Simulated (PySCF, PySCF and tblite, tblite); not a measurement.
**C₆H₉FS: conformers and averaged spectra**

Which conformers does C₆H₉FS (`C=CCC1(F)CSC1`) populate, and what do their averaged NMR parameters look like?

Programs: PySCF 2.14.0 with density-fitted response routines of our own, and tblite 0.8.0. All values are computed, except where a source is named. Atoms count from 0 throughout.

## 1. The starting structure

17 atoms, charge 0, multiplicity 1; geometry from: MMFF94s geometry.

Bonds of the start (Å): C0–C1 1.36, C0–H8 1.08, C0–H9 1.09, C1–C2 1.49, C1–H10 1.08, C2–C3 1.55, C2–H11 1.09, C2–H12 1.10, C3–C5 1.58, C3–C7 1.56, C3–F4 1.35, C5–H13 1.09, C5–H14 1.09, C5–S6 1.82, C7–H15 1.09, C7–H16 1.10, S6–C7 1.82.

## 2. GFN2-xTB relaxation, conformer 1

What the job is given:

```
{"job": {"xc": "GFN2-xTB", "basis": "xTB", "kind": "relax"}, "charge": 0, "multiplicity": 1}
C      2.526800    -0.934400     0.259300
C      1.706400    -0.122200    -0.452500
C      0.632900     0.713100     0.167600
C     -0.740300     0.336200    -0.440700
F     -0.681300     0.496000    -1.775700
C     -1.316100    -1.060600     0.007900
S     -2.225800    -0.284600     1.378100
C     -1.931700     1.092200     0.231500
H      3.297400    -1.513700    -0.233700
H      2.427800    -1.033000     1.342400
H      1.842200    -0.056800    -1.523200
H      0.620200     0.621200     1.258400
H      0.830200     1.769100    -0.055700
H     -1.960700    -1.520400    -0.741700
H     -0.573700    -1.796700     0.315400
H     -1.687200     2.044600     0.707800
H     -2.774300     1.262000    -0.455100
```

Run with:

```
> OMP_NUM_THREADS=1 python ens_run.py task.json out
```

The driver reads the study from task.json and runs its stages one after another.

The log of the run:

```text
step      E/eV     max force
  0    -690.22430    2.347
  1    -690.30831    1.834
  2    -690.34524    0.366
  3    -690.35674    0.278
  4    -690.37669    0.206
  5    -690.38093    0.163
  6    -690.38630    0.118
  7    -690.38819    0.108
  8    -690.38991    0.096
  9    -690.39096    0.086
 10    -690.39212    0.085
 11    -690.39314    0.105
 12    -690.39413    0.097
 13    -690.39517    0.086
 14    -690.39648    0.083
 15    -690.39798    0.105
 16    -690.39932    0.097
 17    -690.40031    0.075
 18    -690.40111    0.080
 19    -690.40184    0.069
 20    -690.40247    0.047
 21    -690.40295    0.043
 22    -690.40332    0.059
 23    -690.40369    0.065
 24    -690.40408    0.059
 25    -690.40448    0.049
 26    -690.40488    0.052
 27    -690.40534    0.062
 28    -690.40589    0.069
 29    -690.40657    0.063
 30    -690.40728    0.058
 31    -690.40794    0.067
 32    -690.40846    0.063
 33    -690.40884    0.046
 34    -690.40912    0.032
 35    -690.40912    0.032
 36    -690.40922    0.028
 37    -690.40939    0.023
 38    -690.40944    0.022
 39    -690.40952    0.020
 40    -690.40956    0.021
 41    -690.40959    0.018
 42    -690.40963    0.014
 43    -690.40966    0.015
 44    -690.40969    0.013
 45    -690.40971    0.013
 46    -690.40974    0.015
 47    -690.40976    0.015
 48    -690.40979    0.014
 49    -690.40981    0.012
 50    -690.40983    0.013
 51    -690.40986    0.012
 52    -690.40988    0.012
 53    -690.40990    0.012
 54    -690.40992    0.014
 55    -690.40994    0.018
 56    -690.40997    0.019
 57    -690.41000    0.014
 58    -690.41003    0.014
 59    -690.41007    0.016
 60    -690.41011    0.019
 61    -690.41016    0.020
 62    -690.41021    0.015
 63    -690.41024    0.016
 64    -690.41028    0.014
 65    -690.41032    0.014
 66    -690.41034    0.012
 67    -690.41036    0.009
 68    -690.41038    0.009
 69    -690.41039    0.009
 70    -690.41041    0.009
 71    -690.41042    0.008
 72    -690.41043    0.006
 73    -690.41043    0.005
 74    -690.41044    0.008
 75    -690.41045    0.008
 76    -690.41046    0.008
 77    -690.41047    0.006
 78    -690.41047    0.004
 79    -690.41048    0.005
 80    -690.41048    0.005
 81    -690.41048    0.005
 82    -690.41049    0.005
 83    -690.41049    0.004
```

Relaxing gained 0.186 eV and moved the atoms by 0.12 Å on average (rms).

GFN2-xTB relaxation, conformer 2:

What the job is given:

```
{"job": {"xc": "GFN2-xTB", "basis": "xTB", "kind": "relax"}, "charge": 0, "multiplicity": 1}
C      2.393700     0.370200    -0.619100
C      1.483800    -0.337700     0.064000
C      0.535000     0.247900     1.066500
C     -0.941000     0.185200     0.610500
F     -1.661900     0.766000     1.627100
C     -1.276200     0.757000    -0.802700
S     -2.629400    -0.446900    -0.979000
C     -1.488300    -1.229300     0.224300
H      3.080200    -0.115900    -1.301300
H      2.456200     1.450900    -0.515000
H      1.480900    -1.425500    -0.051200
H      0.638900    -0.281000     2.018200
H      0.778600     1.301000     1.270400
H     -1.581700     1.804600    -0.794500
H     -0.502100     0.645700    -1.563300
H     -0.788400    -1.916000    -0.244400
H     -1.985200    -1.764300     1.042000
```

The log of the run:

```text
step      E/eV     max force
  0    -690.06617    1.809
  1    -690.15285    0.819
  2    -690.20053    0.644
  3    -690.22784    0.377
  4    -690.23958    0.231
  5    -690.24480    0.195
  6    -690.25058    0.256
  7    -690.25459    0.168
  8    -690.25792    0.151
  9    -690.26100    0.166
 10    -690.26417    0.180
 11    -690.26761    0.194
 12    -690.27193    0.191
 13    -690.27786    0.176
 14    -690.28632    0.213
 15    -690.29678    0.280
 16    -690.30518    0.236
 17    -690.31162    0.194
 18    -690.31764    0.183
 19    -690.32264    0.157
 20    -690.32702    0.185
 21    -690.33187    0.183
 22    -690.33676    0.239
 23    -690.34265    0.184
 24    -690.34809    0.167
 25    -690.35285    0.147
 26    -690.35543    0.214
 27    -690.36012    0.172
 28    -690.36428    0.125
 29    -690.36753    0.150
 30    -690.37109    0.194
 31    -690.37555    0.185
 32    -690.37770    0.428
 33    -690.38449    0.225
 34    -690.38995    0.164
 35    -690.39543    0.141
 36    -690.39780    0.115
 37    -690.40076    0.146
 38    -690.40341    0.096
 39    -690.40490    0.085
 40    -690.40603    0.088
 41    -690.40700    0.089
 42    -690.40827    0.091
 43    -690.40947    0.082
 44    -690.41072    0.077
 45    -690.41186    0.073
 46    -690.41285    0.066
 47    -690.41360    0.065
 48    -690.41416    0.053
 49    -690.41458    0.052
 50    -690.41490    0.043
 51    -690.41511    0.030
 52    -690.41511    0.030
 53    -690.41518    0.028
 54    -690.41536    0.025
 55    -690.41541    0.029
 56    -690.41551    0.019
 57    -690.41558    0.020
 58    -690.41564    0.018
 59    -690.41572    0.020
 60    -690.41578    0.017
 61    -690.41583    0.017
 62    -690.41587    0.015
 63    -690.41590    0.015
 64    -690.41594    0.016
 65    -690.41598    0.016
 66    -690.41601    0.014
 67    -690.41603    0.012
 68    -690.41606    0.014
 69    -690.41608    0.012
 70    -690.41610    0.012
 71    -690.41611    0.010
 72    -690.41613    0.010
 73    -690.41614    0.011
 74    -690.41615    0.009
 75    -690.41616    0.008
 76    -690.41617    0.008
 77    -690.41618    0.009
 78    -690.41619    0.009
 79    -690.41619    0.005
 80    -690.41620    0.005
 81    -690.41620    0.005
 82    -690.41620    0.005
 83    -690.41621    0.005
 84    -690.41621    0.005
 85    -690.41621    0.005
 86    -690.41622    0.006
 87    -690.41622    0.007
 88    -690.41623    0.006
 89    -690.41624    0.006
 90    -690.41624    0.005
 91    -690.41624    0.005
 92    -690.41625    0.005
 93    -690.41625    0.006
 94    -690.41626    0.005
 95    -690.41626    0.005
 96    -690.41626    0.004
```

Gain 0.350 eV; displacement 0.50 Å root mean square.

## 3. GFN2-xTB relaxation, conformer 3

What the job is given:

```
{"job": {"xc": "GFN2-xTB", "basis": "xTB", "kind": "relax"}, "charge": 0, "multiplicity": 1}
C      2.817100    -0.151000     0.358800
C      1.539800    -0.034100     0.779300
C      0.484400     0.730000     0.068300
C     -0.618600    -0.206600    -0.467300
F     -0.040500    -1.120900    -1.289000
C     -1.563000    -0.857300     0.613900
S     -2.750000     0.510200     0.438700
C     -1.810600     0.550900    -1.113700
H      3.547700    -0.713100     0.930500
H      3.136000     0.308600    -0.562900
H      1.269400    -0.514400     1.728100
H      0.060300     1.480600     0.752000
H      0.903500     1.284400    -0.769800
H     -1.961300    -1.828300     0.310300
H     -1.134500    -0.960400     1.618900
H     -1.587900     1.547300    -1.484800
H     -2.298600    -0.013800    -1.921200
```

The log of the run:

```text
step      E/eV     max force
  0    -690.21349    2.023
  1    -690.28271    1.546
  2    -690.31226    0.371
  3    -690.32285    0.280
  4    -690.34107    0.235
  5    -690.34533    0.160
  6    -690.34935    0.117
  7    -690.35133    0.112
  8    -690.35322    0.097
  9    -690.35443    0.080
 10    -690.35560    0.089
 11    -690.35664    0.108
 12    -690.35762    0.096
 13    -690.35856    0.087
 14    -690.35969    0.087
 15    -690.36100    0.112
 16    -690.36220    0.108
 17    -690.36311    0.088
 18    -690.36388    0.084
 19    -690.36465    0.067
 20    -690.36538    0.061
 21    -690.36593    0.042
 22    -690.36631    0.046
 23    -690.36667    0.058
 24    -690.36706    0.050
 25    -690.36745    0.044
 26    -690.36783    0.050
 27    -690.36829    0.055
 28    -690.36892    0.077
 29    -690.36968    0.082
 30    -690.37039    0.057
 31    -690.37093    0.059
 32    -690.37133    0.064
 33    -690.37170    0.056
 34    -690.37199    0.038
 35    -690.37199    0.038
 36    -690.37209    0.033
 37    -690.37222    0.022
 38    -690.37226    0.021
 39    -690.37231    0.017
 40    -690.37235    0.016
 41    -690.37238    0.012
 42    -690.37240    0.011
 43    -690.37241    0.009
 44    -690.37243    0.008
 45    -690.37244    0.010
 46    -690.37245    0.010
 47    -690.37246    0.013
 48    -690.37248    0.013
 49    -690.37249    0.010
 50    -690.37250    0.011
 51    -690.37251    0.008
 52    -690.37252    0.006
 53    -690.37253    0.005
 54    -690.37253    0.006
 55    -690.37253    0.007
 56    -690.37254    0.007
 57    -690.37255    0.007
 58    -690.37255    0.006
 59    -690.37256    0.007
 60    -690.37257    0.008
 61    -690.37257    0.010
 62    -690.37258    0.009
 63    -690.37259    0.008
 64    -690.37260    0.006
 65    -690.37261    0.007
 66    -690.37261    0.006
 67    -690.37262    0.007
 68    -690.37262    0.005
 69    -690.37263    0.004
 70    -690.37263    0.004
 71    -690.37263    0.003
```

Gain 0.159 eV; displacement 0.12 Å root mean square.

GFN2-xTB relaxation, conformer 4:

What the job is given:

```
{"job": {"xc": "GFN2-xTB", "basis": "xTB", "kind": "relax"}, "charge": 0, "multiplicity": 1}
C      2.325800     0.480600     0.533000
C      1.206200     0.828600     1.198200
C     -0.217200     0.769300     0.757600
C     -0.464900     0.040400    -0.581300
F      0.218300     0.671700    -1.554400
C     -0.259000    -1.519500    -0.547600
S     -2.013400    -1.790600    -0.176300
C     -1.978700    -0.127800    -0.904700
H      3.299900     0.578500     0.999100
H      2.295200     0.120800    -0.484300
H      1.341900     1.195700     2.222300
H     -0.813200     0.306800     1.561400
H     -0.592000     1.806100     0.671200
H      0.056600    -1.933600    -1.514800
H      0.433800    -1.883900     0.217800
H     -2.652700     0.599000    -0.425700
H     -2.193700    -0.130300    -1.981300
```

The log of the run:

```text
step      E/eV     max force
  0    -690.17732    1.824
  1    -690.25602    1.368
  2    -690.28245    0.381
  3    -690.29480    0.298
  4    -690.31521    0.213
  5    -690.31929    0.175
  6    -690.32475    0.132
  7    -690.32683    0.114
  8    -690.32898    0.102
  9    -690.33033    0.090
 10    -690.33166    0.105
 11    -690.33266    0.114
 12    -690.33357    0.090
 13    -690.33455    0.100
 14    -690.33584    0.088
 15    -690.33728    0.118
 16    -690.33846    0.098
 17    -690.33924    0.074
 18    -690.33984    0.073
 19    -690.34046    0.070
 20    -690.34114    0.079
 21    -690.34180    0.061
 22    -690.34237    0.058
 23    -690.34288    0.061
 24    -690.34338    0.056
 25    -690.34388    0.060
 26    -690.34440    0.073
 27    -690.34501    0.073
 28    -690.34571    0.083
 29    -690.34644    0.082
 30    -690.34708    0.064
 31    -690.34758    0.058
 32    -690.34802    0.063
 33    -690.34846    0.059
 34    -690.34882    0.040
 35    -690.34906    0.033
 36    -690.34906    0.033
 37    -690.34915    0.030
 38    -690.34934    0.024
 39    -690.34939    0.022
 40    -690.34949    0.022
 41    -690.34954    0.036
 42    -690.34960    0.021
 43    -690.34965    0.017
 44    -690.34969    0.012
 45    -690.34971    0.012
 46    -690.34973    0.010
 47    -690.34975    0.011
 48    -690.34977    0.009
 49    -690.34978    0.008
 50    -690.34980    0.008
 51    -690.34981    0.009
 52    -690.34982    0.009
 53    -690.34983    0.008
 54    -690.34984    0.008
 55    -690.34985    0.008
 56    -690.34986    0.011
 57    -690.34988    0.010
 58    -690.34989    0.009
 59    -690.34990    0.008
 60    -690.34991    0.011
 61    -690.34992    0.009
 62    -690.34993    0.007
 63    -690.34994    0.008
 64    -690.34995    0.008
 65    -690.34995    0.008
 66    -690.34996    0.007
 67    -690.34997    0.006
 68    -690.34998    0.007
 69    -690.34998    0.011
 70    -690.34999    0.010
 71    -690.35000    0.006
 72    -690.35000    0.005
 73    -690.35001    0.004
 74    -690.35001    0.004
 75    -690.35001    0.004
```

Relaxing gained 0.173 eV and moved the atoms by 0.12 Å on average (rms).

## 4. Shieldings, conformer 1: PBE0/pcSseg-1

What the job is given:

```
{"job": {"xc": "PBE0", "basis": "pcSseg-1", "kind": "nmr", "pop": true}, "charge": 0, "multiplicity": 1}
C      2.442818    -0.948548     0.280807
C      1.683977    -0.155202    -0.450559
C      0.623150     0.741315     0.109683
C     -0.759914     0.357355    -0.415846
F     -0.782206     0.540657    -1.788401
C     -1.202863    -1.049767    -0.012744
S     -2.318093    -0.380636     1.274412
C     -1.906989     1.096789     0.276364
H      3.191775    -1.583615    -0.159739
H      2.355989    -0.986828     1.354928
H      1.781286    -0.130473    -1.527207
H      0.605659     0.680584     1.199096
H      0.818308     1.775770    -0.187456
H     -1.769977    -1.553078    -0.793592
H     -0.420260    -1.699549     0.370373
H     -1.630382     1.966888     0.866245
H     -2.719275     1.340370    -0.406274
```

The log of the run:

```text
coarse grid: 14808 points
cycle   1  E = -731.3571573857  dE =  1.022e+00  |g| = 5.436e-01  |ddm| = 3.742e+00
cycle   2  E = -731.3291886155  dE =  2.797e-02  |g| = 7.197e-01  |ddm| = 9.239e-01
cycle   3  E = -731.4154491938  dE = -8.626e-02  |g| = 8.402e-02  |ddm| = 5.348e-01
cycle   4  E = -731.4167257357  dE = -1.277e-03  |g| = 3.144e-02  |ddm| = 9.002e-02
cycle   5  E = -731.4169398607  dE = -2.141e-04  |g| = 8.027e-03  |ddm| = 3.504e-02
cycle   6  E = -731.4169539888  dE = -1.413e-05  |g| = 3.450e-03  |ddm| = 1.169e-02
cycle   7  E = -731.4169567653  dE = -2.776e-06  |g| = 7.514e-04  |ddm| = 3.177e-03
final grid: 138952 points
cycle   8  E = -731.4756624815  dE = -4.722e-05  |g| = 1.046e-02  |ddm| = 3.553e-02
cycle   9  E = -731.4756403514  dE =  2.213e-05  |g| = 1.459e-02  |ddm| = 2.142e-02
cycle  10  E = -731.4756882043  dE = -4.785e-05  |g| = 1.455e-03  |ddm| = 1.355e-02
cycle  11  E = -731.4756886477  dE = -4.434e-07  |g| = 2.791e-04  |ddm| = 1.417e-03
cycle  12  E = -731.4756886622  dE = -1.451e-08  |g| = 1.175e-04  |ddm| = 3.077e-04
cycle  13  E = -731.4756886654  dE = -3.190e-09  |g| = 3.976e-05  |ddm| = 1.295e-04
cycle  14  E = -731.4756886658  dE = -3.995e-10  |g| = 7.956e-06  |ddm| = 4.763e-05
converged SCF energy = -731.4756886658

GIAO shielding tensors (ppm)
atom      isotropic    diamagn.    paramagn.     s11        s22        s33       span
  0 C       59.880     253.774    -193.893    -55.132     77.520    157.254    212.386
  1 C       44.612     255.416    -210.804    -77.212     45.325    165.724    242.936
  2 C      140.343     248.987    -108.644    122.113    141.111    157.805     35.692
  3 C       91.242     242.380    -151.139     64.736     70.961    138.029     73.293
  4 F      306.981     477.055    -170.073    237.936    317.209    365.799    127.863
  5 C      145.969     250.753    -104.784    127.637    135.683    174.588     46.951
  6 S      621.528    1055.007    -433.479    350.032    573.296    941.256    591.223
  7 C      142.676     252.709    -110.033    126.218    130.604    171.207     44.989
  8 H       26.112      28.500      -2.388     23.051     25.215     30.070      7.019
  9 H       26.153      31.125      -4.972     22.329     25.579     30.549      8.220
 10 H       25.464      31.299      -5.835     22.615     24.525     29.254      6.639
 11 H       29.087      32.037      -2.950     25.744     29.441     32.076      6.332
 12 H       29.040      30.625      -1.586     25.566     28.160     33.393      7.827
 13 H       28.066      30.030      -1.963     23.778     27.250     33.171      9.393
 14 H       28.465      31.091      -2.626     24.952     27.370     33.074      8.122
 15 H       28.840      30.391      -1.550     25.860     26.247     34.414      8.554
 16 H       27.783      29.886      -2.103     23.812     26.689     32.848      9.037
```

It took 28 s on 1 thread of Arm Neoverse V1, shared host.

This run: HOMO -6.59 eV, LUMO -0.01 eV; dipole 1.11 D.

## 5. Shieldings, conformer 2: PBE0/pcSseg-1

What the job is given:

```
{"job": {"xc": "PBE0", "basis": "pcSseg-1", "kind": "nmr", "pop": false}, "charge": 0, "multiplicity": 1}
C      2.324892     0.339238    -0.734074
C      1.444748    -0.371162    -0.054433
C      0.576122     0.191448     1.026649
C     -0.905788     0.179890     0.649979
F     -1.602151     0.800498     1.677087
C     -1.217558     0.810606    -0.708035
S     -1.528863    -0.827771    -1.458178
C     -1.485642    -1.199103     0.333423
H      2.931605    -0.098278    -1.507742
H      2.482743     1.387904    -0.538695
H      1.311769    -1.421948    -0.271763
H      0.689355    -0.391495     1.945526
H      0.856957     1.225759     1.238374
H     -2.125132     1.411309    -0.692653
H     -0.401033     1.354639    -1.175465
H     -0.866521    -2.053118     0.594883
H     -2.492500    -1.326388     0.727595
```

The log of the run:

```text
coarse grid: 14808 points
cycle   1  E = -731.3540800652  dE =  1.029e+00  |g| = 5.467e-01  |ddm| = 3.734e+00
cycle   2  E = -731.3259068131  dE =  2.817e-02  |g| = 7.233e-01  |ddm| = 9.578e-01
cycle   3  E = -731.4129081576  dE = -8.700e-02  |g| = 8.649e-02  |ddm| = 5.517e-01
cycle   4  E = -731.4142414205  dE = -1.333e-03  |g| = 3.568e-02  |ddm| = 9.936e-02
cycle   5  E = -731.4145169515  dE = -2.755e-04  |g| = 1.039e-02  |ddm| = 4.146e-02
cycle   6  E = -731.4145411775  dE = -2.423e-05  |g| = 3.602e-03  |ddm| = 1.221e-02
cycle   7  E = -731.4145442410  dE = -3.064e-06  |g| = 7.210e-04  |ddm| = 3.188e-03
final grid: 138952 points
cycle   8  E = -731.4735906627  dE = -5.630e-05  |g| = 1.050e-02  |ddm| = 4.343e-02
cycle   9  E = -731.4735680112  dE =  2.265e-05  |g| = 1.457e-02  |ddm| = 2.165e-02
cycle  10  E = -731.4736169604  dE = -4.895e-05  |g| = 1.520e-03  |ddm| = 1.404e-02
cycle  11  E = -731.4736174282  dE = -4.678e-07  |g| = 3.438e-04  |ddm| = 1.534e-03
cycle  12  E = -731.4736174502  dE = -2.196e-08  |g| = 1.482e-04  |ddm| = 3.559e-04
cycle  13  E = -731.4736174555  dE = -5.321e-09  |g| = 4.115e-05  |ddm| = 1.497e-04
cycle  14  E = -731.4736174559  dE = -4.259e-10  |g| = 8.054e-06  |ddm| = 5.891e-05
converged SCF energy = -731.4736174559

GIAO shielding tensors (ppm)
atom      isotropic    diamagn.    paramagn.     s11        s22        s33       span
  0 C       61.521     253.209    -191.688    -52.703     80.516    156.751    209.455
  1 C       45.813     257.920    -212.107    -78.195     51.394    164.241    242.436
  2 C      139.139     246.260    -107.121    123.332    143.231    150.853     27.521
  3 C       91.201     243.878    -152.676     66.150     71.016    136.439     70.289
  4 F      294.635     474.273    -179.638    235.842    302.144    345.919    110.077
  5 C      145.367     251.533    -106.165    126.683    136.412    173.006     46.323
  6 S      631.175    1055.300    -424.125    383.373    569.117    941.037    557.664
  7 C      143.782     253.291    -109.509    125.019    134.353    171.975     46.956
  8 H       26.227      29.077      -2.850     23.009     25.116     30.556      7.547
  9 H       26.106      30.850      -4.744     22.179     25.601     30.538      8.359
 10 H       25.191      31.961      -6.770     22.467     24.390     28.716      6.250
 11 H       29.190      29.819      -0.629     25.814     27.855     33.899      8.085
 12 H       29.563      31.290      -1.727     25.802     28.916     33.971      8.169
 13 H       27.860      29.925      -2.064     23.721     26.537     33.323      9.602
 14 H       28.625      31.265      -2.640     25.045     27.642     33.188      8.143
 15 H       28.740      31.188      -2.449     25.851     26.443     33.925      8.074
 16 H       27.723      29.969      -2.246     23.747     26.363     33.058      9.312
```

It took 26 s on 1 thread of Arm Neoverse V1, shared host.

This run: HOMO -6.54 eV, LUMO 0.06 eV; dipole 1.11 D.

(Part 1 of 2 ends here.)
